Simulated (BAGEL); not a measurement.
# C2H4B2O (SMILES BOBC#C) at HF/3-21G (density fitting with qzvpp-jkfit)

Aim: the energy change on altering one bond length of C2H4B2O at HF/3-21G (density fitting with qzvpp-jkfit), from 2 runs. 

The results are computed with BAGEL 1.2.2.

4 further runs of the same task are left out: 3 that didn't finish, 1 set aside as unsound or not needed.

### 1 The molecule

C2H4B2O: 9 atoms, total charge 0, spin state singlet. As SMILES, `BOBC#C`. The shape is that of a GFN2-xTB optimisation. This is one conformer, not always the lowest.

Bond lengths: B1–O2 1.293 Å, O2–B3 1.302 Å, B3–C4 1.530 Å, C4–C5 1.203 Å, B1–H6 1.181 Å, B1–H7 1.181 Å, B3–H8 1.182 Å, C5–H9 1.052 Å. Angles: B1–O2–B3 179.0°, O2–B3–C4 120.7°, B3–C4–C5 179.4°, O2–B1–H6 119.6°, O2–B1–H7 119.5°, O2–B3–H8 119.8°, C4–B3–H8 119.5°, C4–C5–H9 179.6°, H6–B1–H7 120.9°.

### 2 The energy at HF/3-21G (density fitting with qzvpp-jkfit)

calc.json

```json
{ "bagel": [

{
  "title": "molecule",
  "basis": "3-21g",
  "df_basis": "qzvpp-jkfit",
  "angstrom": true,
  "geometry": [
    { "atom": "B", "xyz": [       1.194710,       0.303690,      -1.678020 ] },
    { "atom": "O", "xyz": [       0.798300,      -0.098050,      -0.514210 ] },
    { "atom": "B", "xyz": [       0.380740,      -0.488800,       0.655740 ] },
    { "atom": "C", "xyz": [      -1.019350,      -0.119200,       1.148500 ] },
    { "atom": "C", "xyz": [      -2.118810,       0.164750,       1.545460 ] },
    { "atom": "H", "xyz": [       1.752170,       1.339870,      -1.777810 ] },
    { "atom": "H", "xyz": [       1.003000,      -0.375450,      -2.624850 ] },
    { "atom": "H", "xyz": [       1.088270,      -1.136960,       1.346530 ] },
    { "atom": "H", "xyz": [      -3.079030,       0.410130,       1.898670 ] }
  ]
},

{
  "title": "hf"
},

{
  "title": "print",
  "file": "orbitals.molden",
  "orbitals": true
}

]}
```

Started as:

```console
$ BAGEL_NUM_THREADS=1 BAGEL calc.json > calc.out
```

Log:

```text
* using 1 threads per process

  ===============================================================
  ===============================================================

  *** Geometry ***

  { "atom" : "B", "xyz" : [      2.257675,      0.573891,     -3.170998 ] },
  { "atom" : "O", "xyz" : [      1.508568,     -0.185288,     -0.971716 ] },
  { "atom" : "B", "xyz" : [      0.719494,     -0.923698,      1.239169 ] },
  { "atom" : "C", "xyz" : [     -1.926292,     -0.225255,      2.170350 ] },
  { "atom" : "C", "xyz" : [     -4.003971,      0.311332,      2.920496 ] },
  { "atom" : "H", "xyz" : [      3.311121,      2.531987,     -3.359574 ] },
  { "atom" : "H", "xyz" : [      1.895395,     -0.709498,     -4.960248 ] },
  { "atom" : "H", "xyz" : [      2.056532,     -2.148543,      2.544573 ] },
  { "atom" : "H", "xyz" : [     -5.818523,      0.775033,      3.587966 ] },

  Number of auxiliary basis functions:      449

  Since a DF basis is specified, we compute 2- and 3-index integrals:
    o Being stored without compression. Storage requirement is 0.010 GB

  Number of basis functions:       53
  Number of electrons      :       34

    * METHOD: MOLECULE                             0.12

  *** RHF ***

  === Nuclear Repulsion ===
   122.2821005030

      * DIIS with orbital gradients will be used.

  === RHF iteration (3-21g) ===
      0       -201.08866059          0.02219099           0.02
      1       -201.17741152          0.01224613           0.02
      2       -201.20029541          0.00229012           0.02
      3       -201.20168398          0.00051723           0.02
      4       -201.20175700          0.00017461           0.02
      5       -201.20176674          0.00007879           0.02
      6       -201.20177013          0.00004357           0.02
      7       -201.20177234          0.00001598           0.02
      8       -201.20177265          0.00000630           0.02
      9       -201.20177266          0.00000282           0.02
     10       -201.20177267          0.00000079           0.02
     11       -201.20177267          0.00000038           0.02
     12       -201.20177267          0.00000012           0.02
     13       -201.20177267          0.00000003           0.02
     14       -201.20177267          0.00000001           0.02
     15       -201.20177267          0.00000001           0.02
    * SCF iteration converged.

    * Permanent dipole moment:
           (    0.276283,    -0.069676,    -0.105992) a.u.

    * METHOD: HF                                   0.43

    * METHOD: PRINT                                0.00

  ===============================================================
```

Run time: 0.72 s. Hardware: 1 thread of Arm Neoverse V2, shared host; peak memory 0.081 GiB.

### 3 The distorted shape, same level

calc.json

```json
{ "bagel": [

{
  "title": "molecule",
  "basis": "3-21g",
  "df_basis": "qzvpp-jkfit",
  "angstrom": true,
  "geometry": [
    { "atom": "B", "xyz": [    1.313641,    0.424220,   -2.027187 ] },
    { "atom": "O", "xyz": [    0.798300,   -0.098050,   -0.514210 ] },
    { "atom": "B", "xyz": [    0.380740,   -0.488800,    0.655740 ] },
    { "atom": "C", "xyz": [   -1.019350,   -0.119200,    1.148500 ] },
    { "atom": "C", "xyz": [   -2.118810,    0.164750,    1.545460 ] },
    { "atom": "H", "xyz": [    1.871101,    1.460400,   -2.126977 ] },
    { "atom": "H", "xyz": [    1.121931,   -0.254920,   -2.974017 ] },
    { "atom": "H", "xyz": [    1.088270,   -1.136960,    1.346530 ] },
    { "atom": "H", "xyz": [   -3.079030,    0.410130,    1.898670 ] }
  ]
},
{
  "title": "hf"
},
{
  "title": "print",
  "file": "orbitals.molden",
  "orbitals": true
}

]}
```

Started as:

```console
$ BAGEL_NUM_THREADS=1 BAGEL calc.json > calc.out
```

Log:

```text
* using 1 threads per process

  ===============================================================
  ===============================================================

  *** Geometry ***

  { "atom" : "B", "xyz" : [      2.482422,      0.801660,     -3.830828 ] },
  { "atom" : "O", "xyz" : [      1.508568,     -0.185288,     -0.971716 ] },
  { "atom" : "B", "xyz" : [      0.719494,     -0.923698,      1.239169 ] },
  { "atom" : "C", "xyz" : [     -1.926292,     -0.225255,      2.170350 ] },
  { "atom" : "C", "xyz" : [     -4.003971,      0.311332,      2.920496 ] },
  { "atom" : "H", "xyz" : [      3.535868,      2.759756,     -4.019404 ] },
  { "atom" : "H", "xyz" : [      2.120142,     -0.481729,     -5.620078 ] },
  { "atom" : "H", "xyz" : [      2.056532,     -2.148543,      2.544573 ] },
  { "atom" : "H", "xyz" : [     -5.818523,      0.775033,      3.587966 ] },

  Number of auxiliary basis functions:      449

  Since a DF basis is specified, we compute 2- and 3-index integrals:
    o Being stored without compression. Storage requirement is 0.010 GB

  Number of basis functions:       53
  Number of electrons      :       34

    * METHOD: MOLECULE                             0.12

  *** RHF ***

  === Nuclear Repulsion ===
   116.1748381142

      * DIIS with orbital gradients will be used.

  === RHF iteration (3-21g) ===
      0       -201.00619326          0.02564239           0.02
      1       -201.10396840          0.01773638           0.02
      2       -201.15414696          0.00272497           0.02
      3       -201.15620085          0.00057165           0.02
      4       -201.15630171          0.00018922           0.02
      5       -201.15631272          0.00008892           0.02
      6       -201.15631618          0.00004304           0.02
      7       -201.15631822          0.00001617           0.02
      8       -201.15631850          0.00000668           0.02
      9       -201.15631853          0.00000357           0.02
     10       -201.15631854          0.00000106           0.02
     11       -201.15631854          0.00000036           0.02
     12       -201.15631854          0.00000015           0.02
     13       -201.15631854          0.00000007           0.02
     14       -201.15631854          0.00000002           0.02
     15       -201.15631854          0.00000001           0.02
     16       -201.15631854          0.00000001           0.02
    * SCF iteration converged.

    * Permanent dipole moment:
           (   -0.141625,    -0.361551,     0.856188) a.u.

    * METHOD: HF                                   0.45

    * METHOD: PRINT                                0.00

  ===============================================================
```

Wall time 0.74 s (1 thread of Arm Neoverse V2, shared host); peak memory 0.081 GiB.

### 4 Results

At HF/3-21G (density fitting with qzvpp-jkfit):

| quantity | value |
| --- | --- |
| first shape: total energy | -201.20177 Eh |
| first shape: dipole moment | 0.77 D |
| first shape: HOMO energy | -11.02 eV |
| first shape: LUMO energy | 2.72 eV |
| first shape: HOMO–LUMO gap | 13.74 eV |
| distorted shape: total energy | -201.15632 Eh |
| distorted shape: dipole moment | 2.39 D |
| distorted shape: HOMO energy | -10.50 eV |
| distorted shape: LUMO energy | 1.88 eV |
| distorted shape: HOMO–LUMO gap | 12.38 eV |
| energy change with the B1–O2 bond stretched from 1.293 to 1.681 Å | 1.237 eV |

**Reading.** With the B1–O2 bond stretched from 1.293 to 1.681 Å the energy rises by 1.24 eV (29 kcal/mol). The first shape isn't relaxed at this level, so the change isn't measured from a minimum.
